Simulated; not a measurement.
# Bi3H2: from a guess to a relaxed structure

Where does this trial cell of Bi3H2 go when cell and atoms are let free?

Computed with an electronic-structure code (DFT PBE, scalar-relativistic, plane waves, PAW, unless a step's input says otherwise).

2 further runs of the same task are left out: 1 that didn't finish, 1 set aside as unsound or not needed.

**1. The starting structure**

It takes space group Pmmm (No. 47, orthorhombic). Conventional cell: a = 6.371 Å, b = 8.581 Å, c = 14.000 Å, α = 90.00°, β = 90.00°, γ = 90.00°. Bi (site symmetry m2m) is surrounded by 2 H at 1.96 to 2.33 Å. Around Bi (site symmetry mmm) lie 2 H at 3.19 Å. H (site symmetry mmm) has 4 Bi at 2.33 to 3.19 Å as nearest neighbours. H (site symmetry mmm) has 2 Bi at 1.96 Å as nearest neighbours.

Structure file:

```
Bi H
1.0
     6.37093    0.00000    0.00000
     0.00000    8.58108    0.00000
     0.00000    0.00000   14.00000
Bi H
3 2
Direct
  0.50000 0.72811 0.50000
  0.50000 0.27189 0.50000
  0.00000 0.00000 0.50000
  0.50000 0.00000 0.50000
  0.50000 0.50000 0.50000
```

The cell is invented: random sheet by layer group and Wyckoff sites. Lengths come from tabulated atomic sizes and are only a guess.

Only a and b are periodic; c spans vacuum, so the box's volume, pressure and space group aren't properties of the sheet.

**2. Probe: one point on a coarse mesh**

The input, input.yaml:

```yaml
crystal:
  lattice:
    - [6.37093, 0.0, 0.0]
    - [0.0, 8.581084, 0.0]
    - [0.0, 0.0, 14.0]
  atoms:
    - { symbol: Bi, position: [0.5, 0.72810771, 0.5] }
    - { symbol: Bi, position: [0.5, 0.27189229, 0.5] }
    - { symbol: Bi, position: [0.0, 0.0, 0.5] }
    - { symbol: H, position: [0.5, 0.0, 0.5] }
    - { symbol: H, position: [0.5, 0.5, 0.5] }
  periodic: [true, true, false]
basis:
  ecutwfc: 420
kpoints:
  mp_grid: { grid: [4, 2, 1] }
hamiltonian:
  xc: pbe
scf:
  occupations: { method: gaussian, width: 0.1 }
  lower_state_search: "off"
output:
  forces: true
  stress: true
  eigenvalues: true
```

Command:

```console
$ dft run input.yaml --threads 1 --pin off --max-ram 2560MiB --backend cpu --events-out ev --progress --plain --runs-dir out
```

Log, cut to the lines that bear on the results:

```text
[...]
SCF converged after 10 iterations
Free energy (F): -37215.101315 eV
[...]
E sigma→0 (E₀):  -37215.087119 eV
Entropy (-TS):   -0.028392 eV (-5.678 meV/atom)
Fermi energy:    -4.763233 eV
[...]
--- Forces (eV/Å), atoms counted from 1 ---
  atom   1  Bi     0.00000000     1.14809018     0.00000000
  atom   2  Bi     0.00000000    -1.14809018     0.00000000
  atom   3  Bi     0.00000000     0.00000000     0.00000000
  atom   4  H      0.00000000     0.00000000     0.00000000
  atom   5  H      0.00000000     0.00000000     0.00000000
[...]
--- 2D stress c σ (N/m, compression-positive) ---
       -2.528910       0.000000       0.000000
        0.000000      -1.002522       0.000000
        0.000000       0.000000       0.000000
  P = ½ c Tr σ = -1.7657 N/m
--- Band table (eV; the first three rows and the last of 6) ---
[...]
```

Wall time 28 s (1 thread of Intel Xeon at 2.70GHz, shared host); peak memory 1 GiB.

From the probe: largest force 1.15 eV/Å, gap on this mesh none (metal). A guess like this is first relaxed loosely on the coarse mesh.

(Continued in part 2 of 4.)
